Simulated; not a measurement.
# Sb3S: one candidate structure, part 2 of 3

Aim: relax Sb3S from this start, Na3As type (P6_3/mmc, No. 194), and see where it ends.

DFT PBE, scalar-relativistic, plane waves, PAW. Earlier steps stand in the parts before.

## (3) Rough relaxation on the coarse mesh


input.yaml reads:

```yaml
crystal:
  lattice:
    - [5.4295909465, 0.0, 0.0]
    - [-2.7147954733, 4.7021636919, 0.0]
    - [0.0, 0.0, 9.4856294517]
  atoms:
    - { symbol: Sb, position: [0.0, 0.0, 0.25] }
    - { symbol: Sb, position: [0.0, 0.0, 0.75] }
    - { symbol: Sb, position: [0.3333333333, 0.6666666667, 0.5833] }
    - { symbol: Sb, position: [0.6666666667, 0.3333333333, 0.0833] }
    - { symbol: Sb, position: [0.3333333333, 0.6666666667, 0.9167] }
    - { symbol: Sb, position: [0.6666666667, 0.3333333333, 0.4167] }
    - { symbol: S, position: [0.3333333333, 0.6666666667, 0.25] }
    - { symbol: S, position: [0.6666666667, 0.3333333333, 0.75] }
basis:
  ecutwfc: 420
kpoints:
  mp_grid: { grid: [6, 6, 2] }
hamiltonian:
  xc: pbe
scf:
  occupations: { method: gaussian, width: 0.1 }
  lower_state_search: "off"
output:
  forces: true
  stress: true
  eigenvalues: true
relax:
  adjacent_minimum: "off"
  f_tol: 0.04
  max_steps: 70
  cell: { stress_tol: 0.4 }
```

The run is started by

```sh
dft run input.yaml --threads 1 --pin off --max-ram 2560MiB --backend cpu --events-out ev --progress --plain --runs-dir out
```

The program printed:

```text
Warning: RAYON_NUM_THREADS=1 ignored (pool sized by the plan → 1); use --threads N
Engine: dft, aarch64-unknown-linux-gnu
Pseudopotentials: kind: paw
Pseudopotential: Sb, paw, valence charge 15, recommended cutoff 420 eV (normal), Sb.paw
Pseudopotential: S, paw, valence charge 6, recommended cutoff 420 eV (normal), S.paw
Functional definition: PBE
  parameter kappa = 0.804
  parameter beta = 0.06672455060314922
  exchange = pbe_x(kappa = kappa, mu = beta*pi^2/3)
  correlation = pbe_c(beta = beta)
Crystal: 8 atoms, lattice volume = 242.176 Å³
Basis set: ecut = 420 eV, 4729 PW (Γ), exchange–correlation on 80×80×128 points (8 copies of the dense FFT grid, shifted against one another)
Bands: 62, of which v1, the nominal top of the filled ones, is band 51 counted from 1 (50 counted from 0)
Symmetry: 24 space group operations
Space group: P63/mmc (ITA 194), of the structure as read, at distance tolerance 6.2e-5 Å
k-points: 14 of 72
Non-local potential: Sb, projectors of the file, l = 0: 2, l = 1: 2, l = 2: 2, l = 3: 2
Non-local potential: S, projectors of the file, l = 0: 2, l = 1: 2, l = 2: 2
PAW form: soft (Blöchl's): semilocal exchange-correlation on the pseudo side does not see the compensation charge
PAW one-centre angular grid: Sb, 590 points (default); XC on 64 Gauss nodes
PAW one-centre angular grid: S, 110 points (default); XC on 64 Gauss nodes
Initial density: superposition of atomic densities (neutral atoms: chi_scale 0, normalization atom), corrected by the library's trained network
Initial wavefunctions: pseudopotential atomic-orbital guess
Functional: x = pbe(κ = 0.804, μ = 0.2195149727645171), c = pbe(β = 0.06672455060314922)
SCF iter   1: F=—  HF=-40707.359255 eV  |F-HF|=—  |Δ(HF+E_count)|=         —  Δρ=3.09e-3  dr2=5.48e-2  ethr=1.77e-3  ⟨swp⟩=7.9  Hψ=3419  notcnv=0
preconditioner: auto → Kerker (q_TF=auto, 2.362 Å⁻¹)  [metal: Δε(μ)=0.085 eV  Ē_g=6.855 eV  σ=0.100 eV  W_gap=0.42  n_scr=42 (ndim 8)  ℏωp=15.5 eV  f_vac=0.000  D(μ)=7.55/eV (n_scr^D=42)]
SCF iter   2: F=—  HF=-40707.345701 eV  |F-HF|=—  |Δ(HF+E_count)|=   1.36e-2  Δρ=1.91e-3  dr2=2.26e-2  ethr=5.38e-5  ⟨swp⟩=2.0  Hψ=1136  notcnv=0
SCF iter   3: F=—  HF=-40707.341345 eV  |F-HF|=—  |Δ(HF+E_count)|=   4.36e-3  Δρ=4.74e-4  dr2=6.46e-4  ethr=2.22e-5  ⟨swp⟩=2.0  Hψ=1006  notcnv=0
SCF iter   4: F=—  HF=-40707.341097 eV  |F-HF|=—  |Δ(HF+E_count)|=   2.48e-4  Δρ=2.07e-4  dr2=1.51e-4  ethr=6.33e-7  ⟨swp⟩=2.1  Hψ=1500  notcnv=0
SCF iter   5: F=—  HF=-40707.341089 eV  |F-HF|=—  |Δ(HF+E_count)|=   7.88e-6  Δρ=7.85e-5  dr2=2.18e-5  ethr=1.48e-7  ⟨swp⟩=2.0  Hψ=1537  notcnv=0
SCF iter   6: F=—  HF=-40707.341244 eV  |F-HF|=—  |Δ(HF+E_count)|=   1.55e-4  Δρ=2.17e-5  dr2=2.77e-6  ethr=2.14e-8  ⟨swp⟩=2.0  Hψ=1481  notcnv=0
SCF iter   7: F=—  HF=-40707.341244 eV  |F-HF|=—  |Δ(HF+E_count)|=   2.84e-7  Δρ=8.61e-6  dr2=3.02e-7  ethr=2.72e-9  ⟨swp⟩=2.0  Hψ=1473  notcnv=0
SCF iter   8: F=-40707.341244 eV  HF=-40707.341244 eV  |F-HF|=2.11e-8  |Δ(HF+E_count)|=   3.95e-8  Δρ=4.09e-6  dr2=4.23e-8  ethr=9.80e-11  ⟨swp⟩=9.0  Hψ=3512  notcnv=0
SCF 1 converged in 8 iterations: F = -40707.341244 eV  dr2 = 4.23e-8
relax step   1: F+E_penalty+E_count = -40707.34124418 eV  Δ(F+E_penalty+E_count) = +0.000e0 eV  max|allowed force component| = 5.288e-1 eV/Å  Δτ_max = 0.0000 Å  P = -7.100 GPa  Ω = 242.176 Å³  (8 SCF iters, dr2 threshold 1.00e-7 eV, accepted)
Crystal: 8 atoms, lattice volume = 211.664 Å³
Basis set: ecut = 420 eV, 4177 PW (Γ), exchange–correlation on 80×80×128 points (8 copies of the dense FFT grid, shifted against one another)
Initial density: handed on by an earlier stage of this run
Initial wavefunctions: those handed on with the density
iter 1 solved again at ethr=2.64e-5 eV; its pass at ethr=3.10e-3 eV (dr2=2.69e-2 eV) is discarded
SCF iter   1: F=—  HF=-40708.598668 eV  |F-HF|=—  |Δ(HF+E_count)|=         —  Δρ=2.98e-3  dr2=2.65e-2  ethr=2.64e-5  ⟨swp⟩=1.6  Hψ=4520  notcnv=0
preconditioner: auto → Resta (q_TF=auto, 2.416 Å⁻¹)  ε∞=5.9  [insulator: Δε(μ)=0.269 eV  Ē_g=7.503 eV  σ=0.100 eV  W_gap=0.68  n_scr=36 (ndim 8)  ℏωp=16.5 eV  f_vac=0.000  D(μ)=6.04/eV (n_scr^D=36)  ε∞_Penn≈5.9]
SCF iter   2: F=—  HF=-40708.596561 eV  |F-HF|=—  |Δ(HF+E_count)|=   2.11e-3  Δρ=1.80e-3  dr2=9.91e-3  ethr=2.59e-5  ⟨swp⟩=1.0  Hψ=868  notcnv=0
SCF iter   3: F=—  HF=-40708.595537 eV  |F-HF|=—  |Δ(HF+E_count)|=   1.02e-3  Δρ=1.89e-4  dr2=6.18e-5  ethr=9.72e-6  ⟨swp⟩=2.0  Hψ=1079  notcnv=0
SCF iter   4: F=—  HF=-40708.595756 eV  |F-HF|=—  |Δ(HF+E_count)|=   2.20e-4  Δρ=4.50e-5  dr2=3.32e-6  ethr=6.06e-8  ⟨swp⟩=2.5  Hψ=1571  notcnv=0
iter 5 did not close the SCF: its close was put off for the readings that it lacked (scf_convergence_deferred on its scf_iter line)
SCF iter   5: F=-40708.595758 eV  HF=-40708.595757 eV  |F-HF|=1.14e-7  |Δ(HF+E_count)|=   9.59e-7  Δρ=9.68e-6  dr2=1.59e-7  ethr=3.25e-9  ⟨swp⟩=2.0  Hψ=1582  notcnv=0
SCF iter   6: F=-40708.595758 eV  HF=-40708.595758 eV  |F-HF|=2.09e-9  |Δ(HF+E_count)|=   1.34e-7  Δρ=1.77e-6  dr2=6.56e-9  ethr=1.56e-10  ⟨swp⟩=2.9  Hψ=2890  notcnv=0
SCF 2 converged in 6 iterations: F = -40708.595758 eV  dr2 = 6.56e-9
relax step   2: F+E_penalty+E_count = -40708.59575759 eV  Δ(F+E_penalty+E_count) = -1.255e0 eV  max|allowed force component| = 6.080e-1 eV/Å  Δτ_max = 0.0863 Å  P = -2.783 GPa  Ω = 211.664 Å³  energy of the carried Pulay correction = +4.902e-3 eV  (6 SCF iters, dr2 threshold 8.00e-7 eV, accepted)
Crystal: 8 atoms, lattice volume = 192.024 Å³
Basis set: ecut = 420 eV, 3745 PW (Γ), exchange–correlation on 80×80×128 points (8 copies of the dense FFT grid, shifted against one another)
iter 1 solved again at ethr=4.54e-5 eV; its pass at ethr=3.10e-3 eV (dr2=4.63e-2 eV) is discarded
SCF iter   1: F=—  HF=-40708.761269 eV  |F-HF|=—  |Δ(HF+E_count)|=         —  Δρ=5.16e-3  dr2=4.58e-2  ethr=4.54e-5  ⟨swp⟩=2.0  Hψ=4516  notcnv=0
preconditioner: auto → Kerker (q_TF=auto, 2.455 Å⁻¹)  [metal: Δε(μ)=0.095 eV  Ē_g=8.140 eV  σ=0.100 eV  W_gap=0.50  n_scr=36 (ndim 8)  ℏωp=17.4 eV  f_vac=0.000  D(μ)=4.22/eV (n_scr^D=22)]
SCF iter   2: F=—  HF=-40708.759354 eV  |F-HF|=—  |Δ(HF+E_count)|=   1.91e-3  Δρ=3.27e-3  dr2=2.03e-2  ethr=4.49e-5  ⟨swp⟩=1.0  Hψ=868  notcnv=0
SCF iter   3: F=—  HF=-40708.757747 eV  |F-HF|=—  |Δ(HF+E_count)|=   1.61e-3  Δρ=3.45e-4  dr2=2.95e-4  ethr=1.99e-5  ⟨swp⟩=2.0  Hψ=1076  notcnv=0
SCF iter   4: F=—  HF=-40708.757973 eV  |F-HF|=—  |Δ(HF+E_count)|=   2.25e-4  Δρ=1.27e-4  dr2=2.99e-5  ethr=2.90e-7  ⟨swp⟩=2.0  Hψ=1168  notcnv=0
SCF iter   5: F=—  HF=-40708.757978 eV  |F-HF|=—  |Δ(HF+E_count)|=   5.39e-6  Δρ=2.79e-5  dr2=3.14e-6  ethr=2.93e-8  ⟨swp⟩=2.9  Hψ=1550  notcnv=0
SCF iter   6: F=-40708.757978 eV  HF=-40708.757978 eV  |F-HF|=5.44e-8  |Δ(HF+E_count)|=   2.86e-7  Δρ=8.19e-6  dr2=2.38e-7  ethr=7.84e-10  ⟨swp⟩=7.1  Hψ=3564  notcnv=0
SCF 3 converged in 6 iterations: F = -40708.757978 eV  dr2 = 2.38e-7
relax step   3: F+E_penalty+E_count = -40708.75797770 eV  Δ(F+E_penalty+E_count) = -1.622e-1 eV  max|allowed force component| = 2.174e-1 eV/Å  Δτ_max = 0.1965 Å  P = +4.338 GPa  Ω = 192.024 Å³  energy of the carried Pulay correction = +8.424e-3 eV  (6 SCF iters, dr2 threshold 8.00e-7 eV, accepted)
[... 12 lines left out ...]
relax step   4: F+E_penalty+E_count = -40708.93861253 eV  Δ(F+E_penalty+E_count) = -1.806e-1 eV  max|allowed force component| = 1.059e-1 eV/Å  Δτ_max = 0.0183 Å  P = -0.229 GPa  Ω = 204.830 Å³  energy of the carried Pulay correction = +6.092e-3 eV  (6 SCF iters, dr2 threshold 8.00e-7 eV, accepted)
[... 10 lines left out ...]
relax step   5: F+E_penalty+E_count = -40708.98540935 eV  Δ(F+E_penalty+E_count) = -4.680e-2 eV  max|allowed force component| = 1.955e-2 eV/Å  Δτ_max = 0.0398 Å  P = -0.337 GPa  Ω = 206.063 Å³  energy of the carried Pulay correction = +5.875e-3 eV  (6 SCF iters, dr2 threshold 8.00e-7 eV, accepted)
[... 10 lines left out ...]
relax step   6: F+E_penalty+E_count = -40709.04622636 eV  Δ(F+E_penalty+E_count) = -6.082e-2 eV  max|allowed force component| = 1.037e-1 eV/Å  Δτ_max = 0.0345 Å  P = -0.400 GPa  Ω = 207.263 Å³  energy of the carried Pulay correction = +5.665e-3 eV  (5 SCF iters, dr2 threshold 8.00e-7 eV, accepted)
[... 9 lines left out ...]
relax step   7: F+E_penalty+E_count = -40709.05641246 eV  Δ(F+E_penalty+E_count) = -1.019e-2 eV  max|allowed force component| = 1.378e-1 eV/Å  Δτ_max = 0.0049 Å  P = +0.339 GPa  Ω = 206.142 Å³  energy of the carried Pulay correction = +5.861e-3 eV  (5 SCF iters, dr2 threshold 8.00e-7 eV, accepted)
[... 10 lines left out ...]
relax step   8: F+E_penalty+E_count = -40709.07048012 eV  Δ(F+E_penalty+E_count) = -1.407e-2 eV  max|allowed force component| = 2.268e-2 eV/Å  Δτ_max = 0.0241 Å  P = -0.054 GPa  Ω = 206.010 Å³  energy of the carried Pulay correction = +5.884e-3 eV  (4 SCF iters, dr2 threshold 8.00e-7 eV, accepted)
Basis set: ecut = 420 eV, 3987 PW (Γ), exchange–correlation on 72×72×144 points (8 copies of the dense FFT grid, shifted against one another)
Initial wavefunctions: pseudopotential atomic-orbital guess (no wavefunctions were taken with the density)
iter 1 solved again at ethr=5.31e-7 eV; its pass at ethr=3.10e-3 eV (dr2=5.42e-4 eV) is discarded
SCF iter   1: F=—  HF=-40709.065230 eV  |F-HF|=—  |Δ(HF+E_count)|=         —  Δρ=1.37e-4  dr2=4.62e-6  ethr=5.31e-7  ⟨swp⟩=3.0  Hψ=5486  notcnv=0
preconditioner: auto → Kerker (q_TF=auto, 2.427 Å⁻¹)  [metal: Δε(μ)=0.103 eV  Ē_g=7.858 eV  σ=0.100 eV  W_gap=0.46  n_scr=48 (ndim 8)  ℏωp=16.8 eV  f_vac=0.000  D(μ)=6.89/eV (n_scr^D=48)]
SCF iter   2: F=—  HF=-40709.065293 eV  |F-HF|=—  |Δ(HF+E_count)|=   6.31e-5  Δρ=7.40e-5  dr2=1.47e-6  ethr=4.53e-9  ⟨swp⟩=2.9  Hψ=1707  notcnv=0
SCF iter   3: F=—  HF=-40709.065298 eV  |F-HF|=—  |Δ(HF+E_count)|=   5.65e-6  Δρ=4.31e-6  dr2=2.58e-8  ethr=1.44e-9  ⟨swp⟩=2.3  Hψ=1477  notcnv=0
SCF iter   4: F=—  HF=-40709.065299 eV  |F-HF|=—  |Δ(HF+E_count)|=   1.98e-8  Δρ=1.85e-6  dr2=7.11e-9  ethr=5.02e-12  ⟨swp⟩=7.0  Hψ=3343  notcnv=0
SCF iter   5: F=-40709.065299 eV  HF=-40709.065299 eV  |F-HF|=2.33e-10  |Δ(HF+E_count)|=   3.10e-9  Δρ=4.07e-7  dr2=5.80e-10  ethr=5.02e-12  ⟨swp⟩=4.0  Hψ=2658  notcnv=0
SCF 9 converged in 5 iterations: F = -40709.065299 eV  dr2 = 5.80e-10
relax step   9: F+E_penalty+E_count = -40709.06529852 eV  Δ(F+E_penalty+E_count) = +5.182e-3 eV  max|allowed force component| = 2.264e-2 eV/Å  Δτ_max = 0.0000 Å  P = -0.061 GPa  Ω = 206.010 Å³  stress off target by 1.17e-1 GPa  SCF on the basis re-selected at this cell (its energy is not comparable with the rows above)  (5 SCF iters)
basis re-selected at this cell: Δ(F+E_penalty+E_count) = +5.182e-3 eV, ΔP = -0.007 GPa vs the last step (what re-selecting the basis moved, of the pressure what is left beyond the Pulay correction that the steps carried, after the strain that the cell walked since its last selection, with what the two solves' SCF thresholds leave and, on support functions, any second-order correction that the steps lacked; it is no measure of the basis error at this ecutwfc). The dense FFT grid was sized anew with the basis: this SCF ran on 36×36×72 points, the steps before it on 40×40×64, so part of this shift can come from that change (see relax.cell in the input reference). This SCF's stress stands 1.17e-1 GPa from its target on what of the cell is left free (relax.cell.stress_tol is 4.00e-1 GPa) and its largest allowed force component is 2.26e-2 eV/Å (relax.f_tol is 4.00e-2 eV/Å): within both
SCF converged after 5 iterations
Free energy (F): -40709.065299 eV
Harris-Foulkes:  -40709.065299 eV  (|F-HF|=2.33e-10)
Internal energy: -40709.030862 eV  (E = F + TS)
E sigma→0 (E₀):  -40709.048080 eV
Entropy (-TS):   -0.034437 eV (-4.305 meV/atom)
Fermi energy:    10.064565 eV
--- Per-component energies (eV) ---
  E_band       = -949.021049
  E_kinetic    = 1448.712721
  E_local      = -9402.939693  (includes V_loc(G=0)·N_el)
  E_nonlocal   = 2227.214054
  E_hartree    = 4247.814187
  E_xc         = -1023.075362
  E_vxc        = -749.915719  (∫ρ·V_xc dr)
  E_paw        = -28647.682108  (= ΣΔE_a)
  E_vpaw       = -2967.720735  (= ΣTr[D̂ρ^β])
  E_aug_tail   = -0.000006  (compensation charges beyond the density's cutoff)
  E_ewald      = -9559.074655
  E_smearing   = -0.034437  (= −TS)
  E_closure    = -0.000000  (closes the sum)
  Σ components = -40709.065299   (vs F -40709.065299, Δ=0.00e0)
--- Forces (eV/Å), atoms counted from 1 ---
  atom   1  Sb     0.00000000     0.00000000    -0.00000000
  atom   2  Sb    -0.00000000    -0.00000000     0.00000000
  atom   3  Sb     0.00000000     0.00000000     0.02264386
  atom   4  Sb    -0.00000000     0.00000000     0.02264386
  atom   5  Sb     0.00000000     0.00000000    -0.02264386
  atom   6  Sb    -0.00000000     0.00000000    -0.02264386
  atom   7  S     -0.00000000    -0.00000000     0.00000000
  atom   8  S      0.00000000     0.00000000    -0.00000000
  max |Σ_I F_I| component: 5.55e-17 eV/Å
--- Stress (GPa, compression-positive) ---
       -0.033210      -0.000000       0.000000
       -0.000000      -0.033210       0.000000
        0.000000       0.000000      -0.117050
  P = ⅓ Tr σ = -0.0612 GPa (-0.612 kbar)
--- Band table (eV; the first three rows and the last of 14) ---
  k-point 0: bands = ["-19.2022", "-19.2022", "-19.2018", "-19.2018", "-19.1093", "-19.1093", "-19.0950", "-19.0950", "-19.0764", "-19.0764", "-19.0584", "-19.0584", "-19.0578", "-19.0542", "-19.0413", "-19.0413", "-19.0410", "-19.0410", "-19.0275", "-19.0263", "-19.0183", "-19.0141", "-18.9740", "-18.9740", "-18.9736", "-18.9736", "-18.9438", "-18.9438", "-18.9398", "-18.9398", "-3.9075", "-3.3925", "-1.1866", "0.0379", "1.6617", "2.4765", "3.6690", "4.4088", "5.1566", "5.9132", "5.9132", "6.1662", "6.1662", "7.5697", "7.5697", "7.7845", "7.7845", "8.0591", "8.7463", "8.7463", "9.1896", "9.5819", "9.8050", "10.8372", "10.8372", "11.2501", "11.4832", "11.4832", "12.1720", "13.7487", "13.7487", "14.0778"]
  k-point 1: bands = ["-19.2020", "-19.2020", "-19.2020", "-19.2020", "-19.1038", "-19.1038", "-19.1038", "-19.1038", "-19.0658", "-19.0658", "-19.0658", "-19.0658", "-19.0560", "-19.0560", "-19.0412", "-19.0412", "-19.0412", "-19.0412", "-19.0270", "-19.0270", "-19.0160", "-19.0160", "-18.9738", "-18.9738", "-18.9738", "-18.9738", "-18.9417", "-18.9417", "-18.9417", "-18.9417", "-3.6896", "-3.6896", "-0.5564", "-0.5564", "1.9353", "1.9353", "4.1369", "4.1369", "6.0466", "6.0466", "6.0466", "6.0466", "6.2993", "6.2993", "7.5536", "7.5536", "7.5536", "7.5536", "9.7213", "9.7213", "9.7213", "9.7213", "9.7476", "9.7476", "10.8925", "10.8925", "12.1585", "12.1585", "12.5174", "12.5174", "12.5174", "12.5174"]
  k-point 2: bands = ["-19.2020", "-19.2020", "-19.2013", "-19.2011", "-19.1096", "-19.1054", "-19.0948", "-19.0947", "-19.0781", "-19.0775", "-19.0636", "-19.0600", "-19.0592", "-19.0530", "-19.0423", "-19.0395", "-19.0370", "-19.0369", "-19.0275", "-19.0244", "-19.0129", "-19.0078", "-18.9808", "-18.9801", "-18.9796", "-18.9789", "-18.9441", "-18.9409", "-18.9391", "-18.9355", "-3.7602", "-3.2845", "-0.9909", "0.0619", "1.2900", "2.0496", "3.2542", "3.5916", "4.9944", "5.3878", "5.9996", "6.0566", "6.6405", "7.4734", "7.8208", "8.0421", "8.0552", "8.1630", "8.5779", "9.3311", "9.3336", "9.3865", "10.6538", "10.7378", "11.3395", "11.4265", "11.5195", "12.0724", "13.0931", "13.4324", "13.7662", "14.2070"]
  k-point 13: bands = ["-19.2014", "-19.2014", "-19.1992", "-19.1992", "-19.1004", "-19.1004", "-19.0922", "-19.0922", "-19.0877", "-19.0877", "-19.0611", "-19.0611", "-19.0575", "-19.0575", "-19.0523", "-19.0523", "-19.0190", "-19.0190", "-19.0081", "-19.0081", "-19.0026", "-19.0026", "-19.0022", "-19.0022", "-18.9748", "-18.9748", "-18.9736", "-18.9736", "-18.9209", "-18.9209", "-2.9357", "-2.9357", "0.2812", "0.2812", "0.5129", "0.5129", "1.2053", "1.2053", "4.6257", "4.6257", "5.9613", "5.9613", "7.2292", "7.2292", "8.4877", "8.4877", "8.5081", "8.5081", "10.0556", "10.0556", "10.2577", "10.2577", "10.4034", "10.4034", "12.3040", "12.3040", "13.0725", "13.0725", "14.1005", "14.1005", "14.3815", "14.3815"]
--- Relaxed structure (8 steps of the walk, 8 accepted, 1 SCFs on fresh bases) ---
  F+E_penalty+E_count = -40709.06529852 eV   max|allowed force component| = 2.264e-2 eV/Å   (the final SCF, on the basis selected at the relaxed cell)
  cell:  # Å, volume = 206.0098 Å³
    - [4.917249943899828, 2.6143490761996226e-11, 3.3552683199509225e-33]
    - [-2.458624971972555, 4.258463368161785, -9.511972595942176e-34]
    - [5.66634538350116e-33, 1.3677385408451076e-33, 9.838134905782159]
  atoms:
    - { symbol: Sb, position: [1.2174092175232144e-33, 3.288616374325576e-33, 0.25] }
    - { symbol: Sb, position: [1.1835730865912752e-33, -3.278376780024801e-33, 0.7499999999999999] }
    - { symbol: Sb, position: [0.33333333333333337, 0.6666666666666666, 0.5506506449163345] }
    - { symbol: Sb, position: [0.6666666666666667, 0.3333333333333333, 0.0506506449163345] }
    - { symbol: Sb, position: [0.33333333333333337, 0.6666666666666666, 0.9493493550836655] }
    - { symbol: Sb, position: [0.6666666666666667, 0.3333333333333333, 0.4493493550836655] }
    - { symbol: S, position: [0.33333333333333337, 0.6666666666666666, 0.25] }
    - { symbol: S, position: [0.6666666666666667, 0.3333333333333333, 0.7499999999999999] }
```

Run time: 93 s. Hardware: 1 thread of Arm Neoverse V2, shared host; peak memory 0.54 GiB.

The steps of the relaxation:

```
step  E - E(step 1) (eV/cell)  largest force component (eV/Å)  pressure (GPa)  volume (Å³)
   1                   0.0000                          0.5288           -7.10       242.18
   2                  -1.2545                          0.6080           -2.78       211.66
   3                  -1.4167                          0.2174            4.34       192.02
   4                  -1.5974                          0.1059           -0.23       204.83
   5                  -1.6442                          0.0196           -0.34       206.06
   6                  -1.7050                          0.1037           -0.40       207.26
   7                  -1.7152                          0.1378            0.34       206.14
   8                  -1.7292                          0.0227           -0.05       206.01
   9                  -1.7241                          0.0226           -0.06       206.01
```

Step 1 is the start. Step 9 repeats the geometry before it on a plane-wave basis chosen anew for that cell, so its energy need not be comparable with the rows above.

|  | before | after | change |
| --- | --- | --- | --- |
| a (Å) | 5.430 | 4.917 | -9.4 % |
| b (Å) | 5.430 | 4.917 | -9.4 % |
| c (Å) | 9.486 | 9.838 | +3.7 % |
| volume (Å³/atom) | 30.27 | 25.75 | -14.9 % |
| shortest distance (Å) | 3.135 | 2.839 | -9.4 % |
| space group (0.01 Å) | P6_3/mmc | P6_3/mmc | same |

Forces and stress were held to the start's 24 operations: a distortion of lower symmetry was not tested.

(Part 2 of 3 ends here.)
